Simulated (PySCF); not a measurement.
# C3H8BNS: runs on many settings

Aim: see how C3H8BNS (`CC#[N+][BH2-]SC`) answers to the choice of functional, basis, grid and SCF options.

Programs: PySCF 2.14.0, with density-fitted response routines of our own. Each step states its level of theory. These are calculated values for one molecule in the gas phase, unless marked as measured. Atoms are numbered from 0 throughout.

1 further run of the same task is left out (for a known fault of the program). Runs told in other sessions of the task aren't counted.

## (1) Starting geometry

14 atoms, charge 0, multiplicity 1; geometry from: GFN2-xTB.

Bonds of the start (Å): C0–C1 1.43, C1–N2 1.15, N2–B3 1.48, B3–S4 1.92, S4–C5 1.82, C0–H6 1.09, C0–H7 1.09, C0–H8 1.09, B3–H9 1.18, B3–H10 1.18, C5–H11 1.09, C5–H12 1.09, C5–H13 1.09.

## (2) NMR shieldings: HF/3-21G

The job: settings as JSON, then the geometry in Å.

```
{"job": {"kind": "nmr", "xc": "HF", "basis": "3-21G", "pop": true}, "charge": 0, "multiplicity": 1}
C     -2.539885    -0.074700     0.885295
C     -1.514568     0.339424    -0.018374
N     -0.673371     0.686789    -0.724051
B      0.531365     1.196709    -1.406199
S      1.693846     1.554926     0.081192
C      2.329315    -0.120504     0.407364
H     -2.955302    -1.031389     0.567590
H     -2.124130    -0.177442     1.888694
H     -3.332824     0.673130     0.903384
H      0.243028     2.211606    -1.939462
H      0.967913     0.343475    -2.101500
H      2.845982    -0.490849    -0.473842
H      1.508096    -0.785339     0.666374
H      3.019856    -0.046285     1.241371
```

Method: GIAO HF/3-21G NMR shielding, non-relativistic, gas phase.

Started as:

```console
> OMP_NUM_THREADS=1 python probes_run.py task.json out
```

The driver reads the jobs from task.json and runs them one after another.

The log of the run:

```text
final grid: 110552 points
cycle   1  E = -591.7346428191  dE =  8.927e-01  |g| = 5.648e-01  |ddm| = 3.464e+00
cycle   2  E = -591.8207661569  dE = -8.612e-02  |g| = 3.779e-01  |ddm| = 1.167e+00
cycle   3  E = -591.8508089619  dE = -3.004e-02  |g| = 9.290e-02  |ddm| = 3.778e-01
cycle   4  E = -591.8532072173  dE = -2.398e-03  |g| = 3.599e-02  |ddm| = 1.132e-01
cycle   5  E = -591.8535517941  dE = -3.446e-04  |g| = 5.151e-03  |ddm| = 5.077e-02
cycle   6  E = -591.8535654624  dE = -1.367e-05  |g| = 1.726e-03  |ddm| = 1.313e-02
cycle   7  E = -591.8535666106  dE = -1.148e-06  |g| = 4.066e-04  |ddm| = 3.196e-03
cycle   8  E = -591.8535666823  dE = -7.162e-08  |g| = 7.272e-05  |ddm| = 9.393e-04
cycle   9  E = -591.8535666858  dE = -3.552e-09  |g| = 2.166e-05  |ddm| = 2.134e-04
cycle  10  E = -591.8535666863  dE = -4.773e-10  |g| = 1.018e-05  |ddm| = 6.331e-05
converged SCF energy = -591.8535666863

GIAO shielding tensors (ppm)
atom      isotropic    diamagn.    paramagn.     s11        s22        s33       span
  0 C      209.837     240.373     -30.536    201.315    202.948    225.246     23.931
  1 C       99.159     260.473    -161.314     20.089     26.207    251.181    231.091
  2 N       88.403     347.572    -259.169    -64.048    -35.288    364.543    428.592
  3 B      148.844     185.959     -37.114    140.380    149.251    156.901     16.522
  4 S      763.696    1050.307    -286.611    720.111    732.139    838.839    118.727
  5 C      200.861     253.148     -52.287    187.907    200.987    213.691     25.784
  6 H       31.124      26.284       4.840     25.699     28.550     39.123     13.424
  7 H       30.839      25.305       5.534     25.141     29.453     37.922     12.781
  8 H       31.024      27.120       3.905     25.454     28.519     39.100     13.646
  9 H       30.692      30.917      -0.225     25.830     30.616     35.629      9.799
 10 H       30.964      30.576       0.388     26.972     30.981     34.940      7.969
 11 H       32.065      32.359      -0.295     27.171     29.362     39.661     12.490
 12 H       32.662      31.992       0.671     26.892     32.442     38.653     11.761
 13 H       32.235      33.070      -0.834     26.725     28.814     41.166     14.441
```

Run time: 2.1 s. Hardware: 1 thread of Arm Neoverse V2, shared host; peak memory 0.38 GiB.

The references, computed at this level on geometries of the same kind, shield at (ppm): ¹H TMS 33.88, ¹³C TMS 215.0, ¹⁵N NH3 273.3. Their shielding less the atom's gives the shift. The references are single molecules in the gas phase, so shifts against H2O, NH3, PH3, H3PO4 or CFCl3 are not on the usual liquid scales and can be off by tens of ppm. Atoms listed in one row are averaged.

```
        atoms                                 environment  σ (ppm)  δ (ppm)
           C1                       nitrilium-type carbon     99.2    115.9
           C5                   methyl carbon bonded to S    200.9     14.2
           C0                methyl carbon α to a nitrile    209.8      5.2
      H9, H10          hydrogen on a boron bonded to N, S    30.83     3.05
   H6, H7, H8  hydrogen on a methyl carbon α to a nitrile    31.00     2.89
H11, H12, H13     hydrogen on a methyl carbon bonded to S    32.32     1.56
           N2            donor nitrogen of a Lewis adduct     88.4    184.8
           B3                   boron bonded to N, S, 2 H    148.8        –
           S4                       sulfur bonded to C, B      764        –
```

Charges from the same density, by scheme (e):

```
atoms  Mulliken    IAO  Hirshfeld  ESP fit
   C0     -0.60  -0.43      -0.02    -0.65
   C1      0.63   0.29       0.21     0.58
   N2     -0.73  -0.02       0.00    -0.22
   B3      0.07  -0.22      -0.02     0.14
   S4     -0.05  -0.12      -0.23    -0.42
   C5     -0.85  -0.48      -0.10    -0.38
```

Mayer bond orders: C0–C1 0.88, C1–N2 2.51, N2–B3 0.48, B3–S4 0.86, S4–C5 0.88.

## (3) Ultraviolet spectrum: CAM-B3LYP/def2-SVPD

Same as in step 2 but for these lines:

```diff
@@ -1,2 +1,2 @@
-{"job": {"kind": "nmr", "xc": "HF", "basis": "3-21G", "pop": true}, "charge": 0, "multiplicity": 1}
+{"job": {"kind": "uv", "xc": "CAM-B3LYP", "basis": "def2-SVPD", "nstates": 12, "ntriplets": 5, "tda": false}, "charge": 0, "multiplicity": 1}
 C     -2.539885    -0.074700     0.885295
```

Method: TDDFT CAM-B3LYP/def2-SVPD, vertical, gas phase, core orbitals frozen in the response.

The log of the run:

```text
coarse grid: 11992 points
cycle   1  E = -596.4038859955  dE =  7.410e-01  |g| = 4.731e-01  |ddm| = 7.752e+00
cycle   2  E = -596.3394694858  dE =  6.442e-02  |g| = 7.943e-01  |ddm| = 2.133e+00
cycle   3  E = -596.4809245041  dE = -1.415e-01  |g| = 8.197e-02  |ddm| = 1.229e+00
cycle   4  E = -596.4823685015  dE = -1.444e-03  |g| = 4.758e-02  |ddm| = 2.668e-01
cycle   5  E = -596.4829015768  dE = -5.331e-04  |g| = 5.051e-03  |ddm| = 1.080e-01
cycle   6  E = -596.4829103787  dE = -8.802e-06  |g| = 1.596e-03  |ddm| = 2.430e-02
final grid: 110552 points
cycle   7  E = -596.5554249852  dE = -2.812e-05  |g| = 2.321e-03  |ddm| = 8.161e-02
cycle   8  E = -596.5554257136  dE = -7.283e-07  |g| = 1.757e-03  |ddm| = 9.589e-03
cycle   9  E = -596.5554264580  dE = -7.445e-07  |g| = 1.577e-04  |ddm| = 4.019e-03
cycle  10  E = -596.5554264614  dE = -3.343e-09  |g| = 1.577e-04  |ddm| = 6.618e-04
cycle  11  E = -596.5554264667  dE = -5.362e-09  |g| = 4.065e-05  |ddm| = 2.183e-04
cycle  12  E = -596.5554264671  dE = -4.009e-10  |g| = 1.306e-05  |ddm| = 7.155e-05
converged SCF energy = -596.5554264671

Static polarisability (au): isotropic 85.880, principal 69.892 79.281 108.467

Singlet excitations
state   eV       nm        f      main configurations
  1   4.1644    297.7   0.02182   H->L 0.94
  2   4.4203    280.5   0.00060   H->L+2 0.63, H->L+1 0.35
  3   5.0579    245.1   0.01216   H->L+1 0.53, H->L+2 0.31
  4   5.6536    219.3   0.00121   H->L+4 0.70
  5   5.7401    216.0   0.02184   H-1->L+2 0.45, H-1->L+1 0.28, H-1->L 0.15
  6   5.8622    211.5   0.11825   H-1->L 0.65, H-1->L+2 0.14
  7   6.1242    202.4   0.01707   H->L+5 0.60, H->L+6 0.12, H->L+3 0.11
  8   6.2093    199.7   0.01093   H-2->L 0.81
  9   6.3906    194.0   0.03153   H->L+3 0.64, H->L+5 0.21
 10   6.6121    187.5   0.00111   H-1->L+1 0.58, H-1->L+2 0.28
 11   6.8482    181.0   0.00873   H->L+7 0.32, H->L+9 0.12, H->L+10 0.12
 12   6.9429    178.6   0.22084   H-2->L+2 0.30, H->L+6 0.18, H-2->L+1 0.16

Triplet excitations (Tamm-Dancoff, eV): 3.8629 4.3493 4.9637 5.0950 5.2467
```

Wall time 30 s (1 thread of Arm Neoverse V2, shared host); peak memory 0.88 GiB.

Frontier orbitals and where they lie:

```
orbital      eV                      atoms
 HOMO−3  -10.74  S4 30 %, C5 18 %, B3 16 %
 HOMO−2   -9.46  B3 30 %, H9 21 %, S4 11 %
 HOMO−1   -8.45   S4 55 %, B3 17 %, C5 8 %
   HOMO   -6.86   S4 72 %, C5 10 %, B3 7 %
   LUMO    0.24  N2 31 %, C1 30 %, C0 14 %
 LUMO+1    0.35  C0 29 %, C1 22 %, H8 14 %
 LUMO+2    0.42  C1 27 %, N2 22 %, C0 21 %
```

With each of the 12 states as a Gaussian band of 0.4 eV half-width at 1/e, the curve within the window shown has maxima at 297 nm (ε 900), 210 nm (ε 6,600), 179 nm (ε 9,500) L/(mol cm). Beyond the last state computed it falls off for lack of states. The curve at chosen wavelengths:

(nm, ε (L/mol/cm)): (171, 5247), (178, 9473), (185, 7416), (192, 4640), (199, 4886), (206, 6291), (213, 6349), (220, 4602), (227, 2539), (234, 1276), (241, 765), (248, 571), (255, 452), (263, 386), (270, 432), (277, 569), (284, 739), (291, 866), (298, 902), (305, 840), (312, 707), (319, 545), (326, 389), (333, 260), (340, 164), (347, 98)

Further results of this job:

```
           property  computed
  dipole moment (D)      7.87
polarisability (Å³)     12.73
 HOMO–LUMO gap (eV)      7.10
      −ε(HOMO) (eV)      6.86
```

## (4) Excited states and response: PBE0/def2-TZVP

Same as in step 3 but for these lines:

```diff
@@ -1,2 +1,2 @@
-{"job": {"kind": "uv", "xc": "CAM-B3LYP", "basis": "def2-SVPD", "nstates": 12, "ntriplets": 5, "tda": false}, "charge": 0, "multiplicity": 1}
+{"job": {"kind": "uv", "xc": "PBE0", "basis": "def2-TZVP", "nstates": 3, "ntriplets": 2, "tda": true, "scf": {"aux": "def2-qzvpp-jkfit", "guess": "atom"}}, "charge": 0, "multiplicity": 1}
 C     -2.539885    -0.074700     0.885295
```

Level: TDA PBE0/def2-TZVP, vertical, gas phase, core orbitals frozen in the response.

The log of the run:

```text
final grid: 110552 points
cycle   1  E = -596.2996015086  dE =  1.463e+00  |g| = 1.141e+00  |ddm| = 2.934e+00
cycle   2  E = -595.9628664395  dE =  3.367e-01  |g| = 1.621e+00  |ddm| = 2.346e+00
cycle   3  E = -596.5600516367  dE = -5.972e-01  |g| = 5.201e-01  |ddm| = 1.466e+00
cycle   4  E = -596.6182262495  dE = -5.817e-02  |g| = 8.369e-02  |ddm| = 2.899e-01
cycle   5  E = -596.6196135118  dE = -1.387e-03  |g| = 3.839e-02  |ddm| = 9.888e-02
cycle   6  E = -596.6200081711  dE = -3.947e-04  |g| = 6.601e-03  |ddm| = 4.230e-02
cycle   7  E = -596.6200182881  dE = -1.012e-05  |g| = 1.669e-03  |ddm| = 5.695e-03
cycle   8  E = -596.6200189106  dE = -6.225e-07  |g| = 3.897e-04  |ddm| = 1.560e-03
cycle   9  E = -596.6200189501  dE = -3.949e-08  |g| = 1.002e-04  |ddm| = 3.720e-04
cycle  10  E = -596.6200189525  dE = -2.401e-09  |g| = 2.807e-05  |ddm| = 1.167e-04
cycle  11  E = -596.6200189526  dE = -1.862e-10  |g| = 8.438e-06  |ddm| = 3.266e-05
converged SCF energy = -596.6200189526

Static polarisability (au): isotropic 83.015, principal 64.728 76.332 107.985

Singlet excitations
state   eV       nm        f      main configurations
  1   3.6922    335.8   0.02402   H->L 0.98
  2   3.8119    325.3   0.00073   H->L+1 0.99
  3   4.9116    252.4   0.00448   H->L+2 0.96

Triplet excitations (Tamm-Dancoff, eV): 3.3497 3.7409
```

Run time: 23 s. Hardware: 1 thread of Arm Neoverse V2, shared host; peak memory 0.8 GiB.

Key values: HOMO -5.54 eV, LUMO -0.76 eV; lowest singlet 3.69 eV.

## (5) TDDFT and polarisability: HF/3-21G

Same as in step 4 but for these lines:

```diff
@@ -1,2 +1,2 @@
-{"job": {"kind": "uv", "xc": "PBE0", "basis": "def2-TZVP", "nstates": 3, "ntriplets": 2, "tda": true, "scf": {"aux": "def2-qzvpp-jkfit", "guess": "atom"}}, "charge": 0, "multiplicity": 1}
+{"job": {"kind": "uv", "xc": "HF", "basis": "3-21G", "nstates": 6, "ntriplets": 5, "tda": true}, "charge": 0, "multiplicity": 1}
 C     -2.539885    -0.074700     0.885295
```

Level: TDA HF/3-21G, vertical, gas phase, core orbitals frozen in the response.

The log of the run:

```text
final grid: 110552 points
cycle   1  E = -591.7346428191  dE =  8.927e-01  |g| = 5.648e-01  |ddm| = 3.464e+00
cycle   2  E = -591.8207661569  dE = -8.612e-02  |g| = 3.779e-01  |ddm| = 1.167e+00
cycle   3  E = -591.8508089619  dE = -3.004e-02  |g| = 9.290e-02  |ddm| = 3.778e-01
cycle   4  E = -591.8532072173  dE = -2.398e-03  |g| = 3.599e-02  |ddm| = 1.132e-01
cycle   5  E = -591.8535517941  dE = -3.446e-04  |g| = 5.151e-03  |ddm| = 5.077e-02
cycle   6  E = -591.8535654624  dE = -1.367e-05  |g| = 1.726e-03  |ddm| = 1.313e-02
cycle   7  E = -591.8535666106  dE = -1.148e-06  |g| = 4.066e-04  |ddm| = 3.196e-03
cycle   8  E = -591.8535666823  dE = -7.162e-08  |g| = 7.272e-05  |ddm| = 9.393e-04
cycle   9  E = -591.8535666858  dE = -3.552e-09  |g| = 2.166e-05  |ddm| = 2.134e-04
cycle  10  E = -591.8535666863  dE = -4.773e-10  |g| = 1.018e-05  |ddm| = 6.331e-05
converged SCF energy = -591.8535666863

Static polarisability (au): isotropic 61.376, principal 49.293 60.263 74.573

Singlet excitations
state   eV       nm        f      main configurations
  1   6.2373    198.8   0.02581   H->L 0.87
  2   6.6288    187.0   0.00012   H->L+1 0.50, H-1->L+1 0.19
  3   7.2654    170.7   0.01916   H-3->L 0.23, H-2->L 0.20, H-1->L 0.14
  4   7.3783    168.0   0.07584   H-1->L 0.35, H-2->L 0.15, H-2->L+1 0.09
  5   7.6174    162.8   0.00788   H->L+3 0.77
  6   7.6508    162.1   0.00460   H-1->L+1 0.37, H->L+1 0.30

Triplet excitations (Tamm-Dancoff, eV): 5.0253 5.9295 6.1157 6.4019 6.6365
```

It took 1 s on 1 thread of Arm Neoverse V2, shared host; peak memory 0.32 GiB.

Key values: HOMO -8.15 eV, LUMO 3.23 eV; lowest singlet 6.24 eV.

(Continued in part 2 of 2.)
